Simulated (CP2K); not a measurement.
# AlAsH6 (Al(AsH3)H3): levels of theory compared

We compute a comparison of 3 runs (PM6, GFN0-xTB, GFN1-xTB) of AlAsH6 (Al(AsH3)H3). 

Program for the calculation: CP2K 2026.2.

5 further runs of the same task are left out: 3 that didn't finish, 2 set aside as unsound or not needed.

**1. The system as given**

AlAsH6 has 8 atoms, charge 0, and is taken as a singlet. SMILES: `[H][Al]([H])([H])<-[AsH3]`. Geometry: a GFN2-xTB relaxation, a rough one for these elements and not checked as a minimum.

Bond lengths: Al1–As2 2.650 Å, As2–H3 1.495 Å, As2–H4 1.492 Å, As2–H5 1.493 Å, Al1–H6 1.570 Å, Al1–H7 1.569 Å, Al1–H8 1.570 Å. Some angles: Al1–As2–H3 125.8°, Al1–As2–H4 123.4°, Al1–As2–H5 125.1°, As2–Al1–H6 94.8°, As2–Al1–H7 95.4°, As2–Al1–H8 94.7°, H3–As2–H4 90.7°, H3–As2–H5 90.7°, H4–As2–H5 90.6°, H6–Al1–H7 119.3°.

**2. Energy and gradient at PM6 (run 1)**

job.inp

```
&GLOBAL
    PROJECT_NAME job
    RUN_TYPE ENERGY_FORCE
    PRINT_LEVEL LOW
&END

&FORCE_EVAL
    METHOD QUICKSTEP
    &DFT
        &QS
            METHOD PM6
            EPS_DEFAULT 1.0E-10
            &SE
                &COULOMB
                    CUTOFF [angstrom] 50
                    RC_RANGE [angstrom] 0
                &END
                &EXCHANGE
                    CUTOFF [angstrom] 50
                    RC_RANGE [angstrom] 0
                &END
            &END
        &END
        &POISSON
            PERIODIC NONE
            POISSON_SOLVER ANALYTIC
        &END
        &SCF
            SCF_GUESS ATOMIC
            EPS_SCF 1.0E-08
            MAX_SCF 100
            MAX_DIIS 12
            &DIAGONALIZATION
                ALGORITHM STANDARD
            &END
            &MIXING
                METHOD DIRECT_P_MIXING
                ALPHA 0.4
            &END
        &END
        &PRINT
            &MOMENTS
                PERIODIC F
                REFERENCE COM
                MAX_MOMENT 1
            &END
            &MO ON
                ENERGIES T
                OCCUPATION_NUMBERS T
                NDIGITS 6
                &EACH
                    QS_SCF 0
                &END
                ADD_LAST NUMERIC
            &END
            &HIRSHFELD OFF
            &END
        &END
    &END
    &SUBSYS
        &CELL
            ABC 12.8 12.7 13.7
            PERIODIC NONE
        &END
        &COORD
            Al    -0.005490     0.012030    -1.593310
            As     0.001430     0.005690     1.056400
            H      0.730910     0.974730     1.930380
            H      0.500630    -1.138030     1.874690
            H     -1.212530     0.114530     1.918830
            H      1.558260    -0.016430    -1.729350
            H     -0.764260     1.377990    -1.734690
            H     -0.808950    -1.330510    -1.722940
        &END
        &TOPOLOGY
            &CENTER_COORDINATES
            &END
        &END
    &END
    &PRINT
        &FORCES ON
        &END
    &END
&END
```

Run with:

```sh
$ OMP_NUM_THREADS=1 cp2k.psmp job.inp > job.out
```

What it wrote:

```text
CP2K| version string:                                       CP2K version 2026.2
[...]
 GLOBAL| Method name                                                        CP2K
[...]
 GLOBAL| Run type                                                   ENERGY_FORCE
[...]
                             - Atoms:                                          8
[...]
                             - Spherical basis functions:                     24
[...]
 Number of electrons:                                                         14
[...]
     1 P_Mix/Diag. 0.40E+00    0.0     0.80271379        -5.8517517082 -5.85E+00
[...]
    19 DIIS/Diag.  0.13E-07    0.0     5.1280E-09        -9.2545216171 -1.85E-12
  *** SCF run converged in    19 steps ***
  Core-core repulsion energy [eV]:                            410.15775450327862
  Core Hamiltonian energy [eV]:                              -380.31868671653632
  Two-electron integral energy [eV]:                         -563.33481583497905
  Electronic energy [eV]:                                    -661.98609463402590
  Total energy [eV]:                                         -251.82834013074728
  Atomic reference energy [eV]:                               258.61075014142324
  Heat of formation [kcal/mol]:                               156.40610285877005
[...]
 SE_DIPOLE| Moment [Debye]         -0.00865143       0.00901199      -3.83551067
 SE_DIPOLE| Derivative [a.u.]       0.00000000       0.00000000       0.00000000
 ENERGY| Total FORCE_EVAL ( QS ) energy [hartree]             -9.254521617064770
 FORCES| Atomic forces [hartree/bohr]
 FORCES|   Atom     x               y               z               |f|
 FORCES|      1  8.20686580E-05 -4.03411510E-05 -4.34813612E-02   4.34814574E-02
 FORCES|      2  4.62587400E-04 -1.00160072E-04  7.44799513E-02   7.44814552E-02
 FORCES|      3  7.72326700E-03  1.07320814E-02 -7.79839213E-03   1.53506138E-02
 FORCES|      4  5.69485892E-03 -1.25816227E-02 -7.33874467E-03   1.56392398E-02
 FORCES|      5 -1.37469027E-02  1.65177071E-03 -7.38201290E-03   1.56907551E-02
 FORCES|      6  3.03571714E-03 -7.27872251E-06 -2.83793730E-03   4.15566116E-03
 FORCES|      7 -1.61356282E-03  2.92250697E-03 -2.84923920E-03   4.38894019E-03
 FORCES|      8 -1.63803357E-03 -2.57695644E-03 -2.79226391E-03   4.13770422E-03
 FORCES| Sum     9.36750677E-17 -1.11022302E-16  2.49800181E-16
 FORCES| Total atomic force                                       2.88965569E-16
[...]
```

Wall time 1.1 s (1 thread of AMD EPYC 7R43 (Zen 3), shared host); peak memory 0.18 GiB.

**3. Energy and forces at GFN0-xTB (run 2)**

gas.inp

```
&GLOBAL
  PROJECT_NAME gas
  RUN_TYPE ENERGY_FORCE
  PRINT_LEVEL MEDIUM
&END GLOBAL

&FORCE_EVAL
  METHOD QS
  &DFT
    &QS
      METHOD XTB
      EPS_DEFAULT 1.0E-10
      &XTB
        GFN_TYPE 0
        CHECK_ATOMIC_CHARGES F
      &END XTB
    &END QS
    &POISSON
      PERIODIC NONE
      POISSON_SOLVER ANALYTIC
    &END POISSON
    &SCF
      SCF_GUESS ATOMIC
      EPS_SCF 1.0E-06
      MAX_SCF 150
      ADDED_MOS 2
      &DIAGONALIZATION
        ALGORITHM STANDARD
      &END DIAGONALIZATION
      &MIXING
        METHOD DIRECT_P_MIXING
        ALPHA 0.4
      &END MIXING
    &END SCF
    ! extra output
    &PRINT
      &MOMENTS
        PERIODIC F
        REFERENCE COM
        MAX_MOMENT 1
      &END MOMENTS
      &MO ON
        ENERGIES T
        OCCUPATION_NUMBERS T
        NDIGITS 6
        &EACH
          QS_SCF 0
        &END EACH
        ADD_LAST NUMERIC
      &END MO
      &HIRSHFELD OFF
      &END HIRSHFELD
    &END PRINT
  &END DFT
  &SUBSYS
    ! box in angstrom
    &CELL
      ABC 14.8 14.7 15.7
      PERIODIC NONE
    &END CELL
    &COORD
      Al     7.221645     7.338290     6.158845
      As     7.228565     7.331950     8.808555
      H      7.958045     8.300990     9.682535
      H      7.727765     6.188230     9.626845
      H      6.014605     7.440790     9.670985
      H      8.785395     7.309830     6.022805
      H      6.462875     8.704250     6.017465
      H      6.418185     5.995750     6.029215
    &END COORD
  &END SUBSYS
  &PRINT
    &FORCES ON
    &END FORCES
  &END PRINT
&END FORCE_EVAL
```

Run with:

```sh
$ OMP_NUM_THREADS=1 cp2k.psmp -i gas.inp > gas.out 2>&1
```

What it wrote:

```text
CP2K| version string:                                       CP2K version 2026.2
[...]
 GLOBAL| Method name                                                        CP2K
[...]
 GLOBAL| Run type                                                   ENERGY_FORCE
[...]
                             - Atoms:                                          8
[...]
                             - Spherical basis functions:                     30
[...]
 Number of electrons:                                                         14
[...]
 TB_DIPOLE| Moment [Debye]         -0.00362852       0.02698883       2.40878559
 TB_DIPOLE| Derivative [a.u.]       0.00000000       0.00000000       0.00000000
[...]
 ENERGY| Total FORCE_EVAL ( QS ) energy [hartree]             -7.261864144438437
 FORCES| Atomic forces [hartree/bohr]
 FORCES|   Atom     x               y               z               |f|
 FORCES|      1  1.30795075E-04 -1.27335722E-04  1.16629019E-02   1.16643303E-02
 FORCES|      2  6.69879209E-05  5.12727440E-04 -8.28099145E-03   8.29711976E-03
 FORCES|      3 -3.46860750E-05 -1.05991258E-04  2.72085818E-04   2.94054353E-04
 FORCES|      4  3.22619048E-04 -5.05546523E-04  8.67743252E-04   1.05481690E-03
 FORCES|      5 -3.94579027E-04  5.65532715E-05  5.97910562E-04   7.18601364E-04
 FORCES|      6 -1.36579864E-02  2.58476384E-04 -1.72795914E-03   1.37692863E-02
 FORCES|      7  6.57881048E-03 -1.18346356E-02 -1.63726187E-03   1.36389140E-02
 FORCES|      8  6.98803896E-03  1.17457520E-02 -1.75442903E-03   1.37794558E-02
 FORCES| Sum    -5.46437895E-17  2.60208521E-17  1.42681006E-16
 FORCES| Total atomic force                                       1.54986767E-16
[...]
```

It took 1.1 s on 1 thread of AMD EPYC 7R43 (Zen 3), shared host; peak memory 0.18 GiB.

**4. The energy at GFN1-xTB (run 3)**

job.inp

```
&FORCE_EVAL
  METHOD QUICKSTEP
  &DFT
    &QS
      METHOD XTB
      EPS_DEFAULT 1.0E-10
      &XTB
        GFN_TYPE 1
        CHECK_ATOMIC_CHARGES F
      &END XTB
    &END QS
    &POISSON
      PERIODIC NONE
      POISSON_SOLVER ANALYTIC
    &END POISSON
    &SCF
      SCF_GUESS ATOMIC
      EPS_SCF 1.0E-07
      MAX_SCF 80
      ADDED_MOS 8
      &DIAGONALIZATION
        ALGORITHM STANDARD
      &END DIAGONALIZATION
      &MIXING
        METHOD BROYDEN_MIXING
        ALPHA 0.3
        NBUFFER 8
      &END MIXING
      &SMEAR ON
        METHOD FERMI_DIRAC
        ELECTRONIC_TEMPERATURE [K] 300
      &END SMEAR
    &END SCF
    &PRINT
      &MOMENTS
        PERIODIC F
        REFERENCE COM
        MAX_MOMENT 1
      &END MOMENTS
      &MO ON
        ENERGIES T
        OCCUPATION_NUMBERS T
        NDIGITS 6
        &EACH
          QS_SCF 0
        &END EACH
        ADD_LAST NUMERIC
      &END MO
      &HIRSHFELD OFF
      &END HIRSHFELD
    &END PRINT
  &END DFT
  &SUBSYS
    &CELL
      ABC 18.8 18.7 19.7
      PERIODIC NONE
    &END CELL
    &COORD
      Al     9.221645     9.338290     8.158845
      As     9.228565     9.331950    10.808555
      H      9.958045    10.300990    11.682535
      H      9.727765     8.188230    11.626845
      H      8.014605     9.440790    11.670985
      H     10.785395     9.309830     8.022805
      H      8.462875    10.704250     8.017465
      H      8.418185     7.995750     8.029215
    &END COORD
  &END SUBSYS
&END FORCE_EVAL
&GLOBAL
  PROJECT job
  RUN_TYPE ENERGY
  PRINT_LEVEL MEDIUM
&END GLOBAL
```

Run with:

```sh
$ OMP_NUM_THREADS=1 cp2k.psmp job.inp > job.out
```

What it wrote:

```text
CP2K| version string:                                       CP2K version 2026.2
[...]
 GLOBAL| Method name                                                        CP2K
[...]
 GLOBAL| Run type                                                         ENERGY
[...]
                             - Atoms:                                          8
[...]
                             - Spherical basis functions:                     30
[...]
 Number of electrons:                                                         14
[...]
     1 NoMix/Diag. 0.30E+00    0.0     1.24680776        -6.7607404643 -6.76E+00
[...]
    45 Broy./Diag. 0.30E+00    0.0     0.00000004        -6.8815903311  3.91E-08
  *** SCF run converged in    45 steps ***
[...]
  Fermi energy:                                                -0.25825546069850
[...]
 TB_DIPOLE| Moment [Debye]          0.00479479      -0.01011152       2.91115186
 TB_DIPOLE| Derivative [a.u.]       0.00000000       0.00000000       0.00000000
[...]
 ENERGY| Total FORCE_EVAL ( QS ) energy [hartree]             -6.881590331130920
[...]
```

Wall time 1.3 s (1 thread of AMD EPYC 7R43 (Zen 3), shared host); peak memory 0.19 GiB.

**5. All runs side by side**

| run | level | SCF convergence threshold | iteration cap | energy (Eh) | dipole moment (D) | HOMO energy (eV) | largest force (eV/Å) | wall time |
| --- | --- | --- | --- | --- | --- | --- | --- | --- |
| 1 | PM6 | 1e-08 | 100 | -9.254522 | 3.84 | -10.83 | 3.830 | 1.1 s |
| 2 | GFN0-xTB | 1e-06 | 150 | -7.261864 | 2.41 | -12.46 | 0.709 | 1.1 s |
| 3 | GFN1-xTB | 1e-07 | 80 | -6.881590 | 2.91 | -11.74 | – | 1.3 s |

**6. What came out**

```
                                        quantity         value
                             run 3: total energy   -6.88159 Eh
run 3: dipole moment (from atomic charges alone)        2.91 D
                              run 3: HOMO energy     -11.74 eV
                              run 3: LUMO energy      -6.10 eV
                            run 3: HOMO–LUMO gap       5.64 eV
                        run 3: dispersion energy  -5.28 kJ/mol
```

In words: The dipole moment (its size) runs from 2.41 D (GFN0-xTB) to 3.84 D (PM6). Some of these are taken from atomic charges alone. Force-field and semi-empirical energies have zeros of their own, so their totals don't compare. All runs together took 3.6 s, the longest 1.3 s.
